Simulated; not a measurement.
**The Cu atom under RPBE: one spin start**

Aim: the energy of a free copper atom, the zero for cohesive energies. It is solved at Γ with spin polarisation and no symmetry, from 1 unpaired electron. The moment is free to change.

Program: an electronic-structure code. Level of theory: DFT RPBE, plane waves (420 eV) with PAW, scalar-relativistic; PBE-made PAW files. These are calculated values, not measurements.

### 1 The system in its box

A box of 14.0 × 14.4 × 14.8 Å, with unequal sides, keeps the periodic images far apart.

Coordinates:

```
Cu
1.0
    14.00000    0.00000    0.00000
     0.00000   14.40000    0.00000
     0.00000    0.00000   14.80000
Cu
1
Cartesian
  7.0000 7.2000 7.4000
```

### 2 From a moment of 1 μB

input.yaml

```yaml
crystal:
  lattice:
    - [14.0, 0.0, 0.0]
    - [0.0, 14.4, 0.0]
    - [0.0, 0.0, 14.8]
  atoms:
    - { symbol: Cu, position: [0.5, 0.5, 0.5], spin: 1.0 }
  symmetry: { detect: false, time_reversal: true }
hamiltonian:
  xc: rpbe
  pseudopotentials:
    kind: paw
    paw:
      Cu: "pseudopotentials/Cu.paw"
basis:
  ecutwfc: 420
  fft_grid_basis: typed
kpoints:
  mp_grid: { grid: [1, 1, 1], shift: [0, 0, 0] }
magnetization:
  spin_polarized: true
scf:
  occupations: { method: fermi_dirac, width: 0.01 }
output:
  write_density: true
  write_potential: true
  elf: true
  volumetric_format: npy
```

The run is started by

```sh
> dft run input.yaml --threads 4 --pin off --max-ram 8192MiB --backend cpu --events-out ev --progress --plain --runs-dir out
```

The program printed:

```text
Warning: RAYON_NUM_THREADS=4 ignored (pool sized by the plan → 4); use --threads N
Engine: dft, aarch64-unknown-linux-gnu
Pseudopotentials: kind: paw
Pseudopotential: Cu, paw, valence charge 19, recommended cutoff 420 eV (normal), <dir>
Functional definition: RPBE
  parameter kappa = 0.804
  parameter beta = 0.06672455060314922
  exchange = rpbe_x(kappa = kappa, mu = beta*pi^2/3)
  correlation = pbe_c(beta = beta)
Crystal: 1 atoms, lattice volume = 2983.680 Å³
Basis set: ecut = 420 eV, 58327 PW (Γ)
Bands: 14, of which v1, the nominal top of the filled ones, is band 10 counted from 1 (9 counted from 0)
Symmetry: 1 space group operations
k-points: 1
Non-local potential: Cu, projectors of the file, l = 0: 3, l = 1: 2, l = 2: 3, l = 3: 1
PAW form: soft (Blöchl's): semilocal exchange-correlation on the pseudo side does not see the compensation charge
PAW frozen core: Cu, regenerated for the run's functional, and the local potential with it (the file was generated under x = pbe(κ = 0.804, μ = 0.2195149727645171), c = pbe(β = 0.06672455060314922))
PAW one-centre angular grid: Cu, 590 points (default); XC on 64 Gauss nodes
Initial density: superposition of atomic densities (neutral atoms: chi_scale 0, normalization atom)
Starting moments: Σ|m| = 1 μB on 1 of 1 site
Initial wavefunctions: pseudopotential atomic-orbital guess
Functional: x = rpbe, c = pbe(β = 0.06672455060314922)
iter 1 solved again at ethr=6.83e-6 eV; its pass at ethr=3.10e-3 eV (dr2=1.30e-3 eV) is discarded
SCF iter   1: F=—  HF=-6626.963788 eV  |F-HF|=—  |Δ(HF+E_count)|=         —  Δρ=8.34e-3 (↑8.06e-3 ↓8.34e-3)  dr2=1.23e-3  dr2_m=1.84e0  M=1.000 μB ∫|m|=1.000 μB  β_m=0.30  ethr=6.83e-6  ⟨swp⟩=3.0  Hψ=262  notcnv=0
preconditioner: auto → Resta (q_TF=auto, 1.175 Å⁻¹)  ε∞=1.3  [insulator: Δε(μ)=0.138 eV  Ē_g=3.954 eV  σ=0.010 eV  W_gap=1.00  n_scr=80 (ndim 8)  ℏωp=2.3 eV  f_vac=0.949  D(μ)=0.44/eV (n_scr^D=0)  ε∞_Penn≈1.3  vacuum switching on, ρ_ref=1.1e-3 e/Å³]
spin=Collinear: Resta preconditioning applied to the charge; magnetization (m = ρ↑ − ρ↓) channel mixes plain (no charge-response kernel on spin).
SCF iter   2: F=—  HF=-6627.125099 eV  |F-HF|=—  |Δ(HF+E_count)|=   1.61e-1  Δρ=6.20e-3 (↑6.17e-3 ↓6.20e-3)  dr2=2.57e-5  dr2_m=1.05e0  M=1.000 μB ∫|m|=1.000 μB  β_m=0.30  ethr=6.48e-6  ⟨swp⟩=5.0  Hψ=84  notcnv=0
spin-set hold released at iteration 2 (site moments show no strong build): the magnetisation degrees of freedom join the quasi-Newton model from the next iteration; the mixer history was kept
SCF iter   3: F=—  HF=-6627.215786 eV  |F-HF|=—  |Δ(HF+E_count)|=   9.07e-2  Δρ=4.67e-3 (↑4.64e-3 ↓4.67e-3)  dr2=1.54e-5  dr2_m=5.92e-1  M=1.000 μB ∫|m|=1.000 μB  β_m=0.06  ethr=1.35e-7  ⟨swp⟩=4.5  Hψ=93  notcnv=0
SCF iter   4: F=—  HF=-6627.257680 eV  |F-HF|=—  |Δ(HF+E_count)|=   4.19e-2  Δρ=3.87e-3 (↑3.62e-3 ↓3.87e-3)  dr2=9.99e-4  dr2_m=3.83e-1  M=1.000 μB ∫|m|=1.010 μB  β_m=0.42  ethr=8.09e-8  ⟨swp⟩=4.5  Hψ=89  notcnv=0
SCF iter   5: F=—  HF=-6627.326239 eV  |F-HF|=—  |Δ(HF+E_count)|=   6.86e-2  Δρ=9.53e-4 (↑7.02e-4 ↓9.53e-4)  dr2=1.28e-3  dr2_m=1.87e-2  M=1.000 μB ∫|m|=1.085 μB  β_m=0.78  ethr=8.09e-8  ⟨swp⟩=5.0  Hψ=108  notcnv=0
SCF iter   6: F=—  HF=-6627.335017 eV  |F-HF|=—  |Δ(HF+E_count)|=   8.78e-3  Δρ=4.56e-4 (↑4.56e-4 ↓4.10e-4)  dr2=1.34e-2  dr2_m=3.07e-5  M=1.000 μB ∫|m|=1.119 μB  β_m=0.66  ethr=8.09e-8  ⟨swp⟩=4.0  Hψ=96  notcnv=0
SCF iter   7: F=—  HF=-6627.332080 eV  |F-HF|=—  |Δ(HF+E_count)|=   2.94e-3  Δρ=1.96e-4 (↑1.96e-4 ↓1.82e-4)  dr2=2.48e-3  dr2_m=2.09e-5  M=1.000 μB ∫|m|=1.116 μB  β_m=0.58  ethr=8.09e-8  ⟨swp⟩=4.0  Hψ=95  notcnv=0
SCF iter   8: F=—  HF=-6627.331405 eV  |F-HF|=—  |Δ(HF+E_count)|=   6.75e-4  Δρ=6.04e-5 (↑6.04e-5 ↓5.95e-5)  dr2=2.56e-4  dr2_m=1.86e-6  M=1.000 μB ∫|m|=1.118 μB  β_m=0.69  ethr=8.09e-8  ⟨swp⟩=3.0  Hψ=70  notcnv=0
SCF iter   9: F=—  HF=-6627.331336 eV  |F-HF|=—  |Δ(HF+E_count)|=   6.96e-5  Δρ=1.05e-5 (↑1.01e-5 ↓1.05e-5)  dr2=7.72e-6  dr2_m=4.58e-8  M=1.000 μB ∫|m|=1.119 μB  β_m=0.81  ethr=8.09e-8  ⟨swp⟩=2.5  Hψ=61  notcnv=0
SCF iter  10: F=—  HF=-6627.331334 eV  |F-HF|=—  |Δ(HF+E_count)|=   1.65e-6  Δρ=9.90e-7 (↑9.90e-7 ↓8.85e-7)  dr2=6.29e-8  dr2_m=4.27e-10  M=1.000 μB ∫|m|=1.119 μB  β_m=0.87  ethr=5.26e-10  ⟨swp⟩=5.5  Hψ=133  notcnv=0
SCF iter  11: F=-6627.331334 eV  HF=-6627.331334 eV  |F-HF|=1.18e-10  |Δ(HF+E_count)|=   1.12e-8  Δρ=2.22e-8 (↑2.22e-8 ↓1.79e-8)  dr2=3.22e-11  dr2_m=2.64e-12  M=1.000 μB ∫|m|=1.119 μB  ethr=3.31e-10  ⟨swp⟩=5.0  Hψ=93  notcnv=0
SCF 1 converged in 11 iterations: F = -6627.331334 eV  dr2 = 3.22e-11
iteration 11: the least curvature of the free energy that was read at this close is 0.569 (0.808 in the run's own bands): not negative
WARN: The output density's exchange-correlation potential varies sharply where the density is thin. Do not read a vacuum level from v_tot or v_xc, or from such a field of the output density. On a cell that repeats whose density bears no net charge and no dipole along the vacuum's axis use v_es (v_loc + v_h of the components); under efield.dipole_correction with no amplitude use v_es + v_field, which holds any external_charges[].barrier, or the levels of the report's work_function block, which leave it out; under a non-zero efield.amplitude the vacuum is tilted and has no level; on a cell that repeats and bears such a dipole with no correction it is tilted too, and efield.dipole_correction with no amplitude gives each side of its ramp a level where efield: is served; in a cell that repeats whose density bears a net charge (total_charge, or a fill off its count) it is curved and has none; of a slab under crystal.periodic whose density bears no net charge use v_es, which has a level on each side, short of where the two are joined; of another it falls or rises all the way out and has none; of a slab beside external_charges read slab_vacuum_level instead, which it has where they leave it neutral. The grid or the basis barely resolves most such structure, and the values can differ between equally converged runs; as a rule a tighter scf.convergence.dr2_threshold does not remove it. Where the density itself ripples (under the LDA too) a higher basis.ecutwfc lessens it. The files hold the spikes' plane waves up to the density's cutoff. Files: v_tot_of_output_density and the like, and their columns of v_z.tsv (output.write_potential); v_xc_of_output_density and the like, and their columns of v_comp_z.tsv (output.write_potential_components). Measured: with its Gaussian average of σ = 0.25 Å subtracted twice, the exchange-correlation potential is over 0.1 eV at 7008 of the grid points where the equally averaged density (valence and model cores) is under 1e-3 e/Å³, and 3.84 eV at the most among them, at an averaged density of 1.2e-4 e/Å³. The input density's (outcome.potential() and, of a run that writes arrays, v_tot and v_xc) is over 0.1 eV, so measured, at 7092 points of its own thin density, 3.84 eV at the most. See output.write_potential in the manual, Limitations
SCF converged after 11 iterations
Magnetization: 1.0000 μB (10.0000 up, 9.0000 down)
Absolute magnetization: 1.1039 μB (∫|ρ↑−ρ↓|, with the PAW one-centre terms)
Spin contamination: 0.0026 ħ² per cell (⟨S²⟩ above its minimum at these occupations)
Per-site moments (μB) at R_I (Å): [(0.9999640966286294, 5.775)]
Free energy (F): -6627.331334 eV
Harris-Foulkes:  -6627.331334 eV  (|F-HF|=1.18e-10)
Internal energy: -6627.331334 eV  (E = F + TS)
E sigma→0 (E₀):  -6627.331334 eV
Fermi energy:    -4.308429 eV
--- Per-component energies (eV) ---
  E_band       = -713.707112
  E_kinetic    = 301.152206
  E_local      = -9281.760834  (includes V_loc(G=0)·N_el)
  E_nonlocal   = 412.276670
  E_hartree    = 4226.587073
  E_xc         = -84.470789
  E_vxc        = -107.988125  (∫ρ·V_xc dr)
  E_paw        = -1689.224156  (= ΣΔE_a)
  E_vpaw       = -490.561118  (= ΣTr[D̂ρ^β])
  E_aug_tail   = 0.000310  (compensation charges beyond the density's cutoff)
  E_ewald      = -511.849552
  E_core_change = -0.042261  (= ΣΔE_core)
  E_smearing   = -0.000000  (= −TS)
  E_closure    = -0.000000  (closes the sum)
  Σ components = -6627.331334   (vs F -6627.331334, Δ=0.00e0)
--- Band table (eV) ---
  k-point 0 ↑: bands = ["-114.5492", "-71.9219", "-71.9219", "-71.9219", "-4.8874", "-4.8874", "-4.8874", "-4.8874", "-4.8874", "-4.8408", "-0.8708", "-0.8692", "-0.8672", "-0.1660"]
  k-point 0 ↓: bands = ["-114.6085", "-71.9635", "-71.9635", "-71.9635", "-4.7231", "-4.7231", "-4.7231", "-4.7231", "-4.7231", "-3.9099", "-0.1756", "-0.1724", "-0.1681", "0.0580"]
```

Wall time 12 s (4 threads of Arm Neoverse V1, shared host); peak memory 1.6 GiB.

Density in a lattice plane of the grid's cell (edges 14.00 and 14.80 Å, at 0.500 of the third edge), which holds Cu. It is the smooth density of the valence electrons, not physical close to the nuclei.

Ten even steps from ' ' (0.00 e/Å³) to '@' (70.75 e/Å³):
```
                                            
                                            
                                            
                                            
                                            
                                            
                                            
                                            
                                            
                      @@                    
                                            
                                            
                                            
                                            
                                            
                                            
                                            
                                            
                                            
                                            
```
Columns run along the first of these edges and rows up along the second, over one cell in 22 and 20 even steps from the bottom left corner. Atoms in the plane (fractional): Cu at (0.50, 0.50).

Spin density (up less down) in a lattice plane of the grid's cell (edges 14.00 and 14.80 Å, at 0.500 of the third edge), which holds Cu.

Values in e/Å³, 12 rows by 12 columns:
```
 0.00  0.00  0.00  0.00  0.00  0.00  0.00  0.00  0.00  0.00  0.00  0.00
 0.00  0.00  0.00  0.00  0.00  0.00  0.00  0.00  0.00  0.00  0.00  0.00
 0.00  0.00  0.00  0.00  0.00  0.00  0.00  0.00  0.00  0.00  0.00  0.00
 0.00  0.00  0.00  0.00  0.00  0.00  0.00  0.00  0.00  0.00  0.00  0.00
 0.00  0.00  0.00  0.00  0.00  0.02  0.04  0.02  0.00  0.00  0.00  0.00
 0.00  0.00  0.00  0.00  0.00  0.05 -0.34  0.05  0.00  0.00  0.00  0.00
 0.00  0.00  0.00  0.00  0.00  0.02  0.04  0.02  0.00  0.00  0.00  0.00
 0.00  0.00  0.00  0.00  0.00  0.00  0.00  0.00  0.00  0.00  0.00  0.00
 0.00  0.00  0.00  0.00  0.00  0.00  0.00  0.00  0.00  0.00  0.00  0.00
 0.00  0.00  0.00  0.00  0.00  0.00  0.00  0.00  0.00  0.00  0.00  0.00
 0.00  0.00  0.00  0.00  0.00  0.00  0.00  0.00  0.00  0.00  0.00  0.00
 0.00  0.00  0.00  0.00  0.00  0.00  0.00  0.00  0.00  0.00  0.00  0.00
```
Columns run along the first of these edges and rows up along the second, over one cell in 12 and 12 even steps from the bottom left corner. Atoms in the plane (fractional): Cu at (0.50, 0.50).

### 3 Summary of results

| quantity | value |
| --- | --- |
| start 1: end moment | 1.00 μB |
| gap between levels | 0.81 eV |
| above fcc | 3.04 eV/atom |

What this shows: The moment stays at 1.00 μB. Against fcc, computed apart with the same settings, the atom stands 3.04 eV higher. If this is the atom's lowest state, that is the cohesive energy, without zero-point motion.

The gaps are Kohn-Sham values of a semilocal functional, not quasiparticle or optical gaps. Such gaps usually fall short of the measured ones.
